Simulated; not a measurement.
# Ca2Cu: the cost of one run

Method: DFT PBE, scalar-relativistic, plane waves, PAW.

## Step 1: Starting point

Symmetry: P6/mmm, No. 191, hexagonal system. Conventional cell: a = 4.563 Å, b = 4.563 Å, c = 4.927 Å, α = 90.00°, β = 90.00°, γ = 120.00°. Around Ca (site symmetry -6m2) lie 3 Ca at 2.63 Å. Cu (site symmetry 6/mmm) is surrounded by 12 Ca at 3.61 Å.

Structure file:

```xyz
3
Lattice="4.5627 0.0000 0.0000 -2.2814 3.9514 0.0000 0.0000 0.0000 4.9265" Properties=species:S:1:pos:R:3 pbc="T T T"
Ca    0.0000    2.6343    2.4633
Ca    2.2814    1.3171    2.4633
Cu    0.0000    0.0000    0.0000
```

(A quick probe on a coarse mesh, which set the mesh and smearing, is not shown.)

## Step 3: Relaxing cell and atoms

Contents of input.yaml:

```yaml
crystal:
  lattice:
    - [4.562730202, 0.0, 0.0]
    - [-2.281365101, 3.9514402655, 0.0]
    - [0.0, 0.0, 4.9265359324]
  atoms:
    - { symbol: Ca, position: [0.3333333333, 0.6666666667, 0.5] }
    - { symbol: Ca, position: [0.6666666667, 0.3333333333, 0.5] }
    - { symbol: Cu, position: [0.0, 0.0, 0.0] }
basis:
  ecutwfc: 420
kpoints:
  mp_grid: { grid: [12, 12, 10] }
hamiltonian:
  xc: pbe
scf:
  occupations: { method: gaussian, width: 0.1 }
output:
  forces: true
  stress: true
  eigenvalues: true
  write_density: true
  write_potential: true
  elf: true
  volumetric_format: npy
relax:
  adjacent_minimum: "off"
  f_tol: 0.01
  max_steps: 80
  cell: { stress_tol: 0.05 }
```

Command:

```
> dft run input.yaml --threads 1 --pin off --max-ram 2560MiB --backend cpu --events-out ev --progress --plain --runs-dir out
```

What time and memory should one allow on 1 thread of AMD EPYC 7B13 (Zen 3), shared host?

About 2.5 min, with a peak of 0.56 GiB.
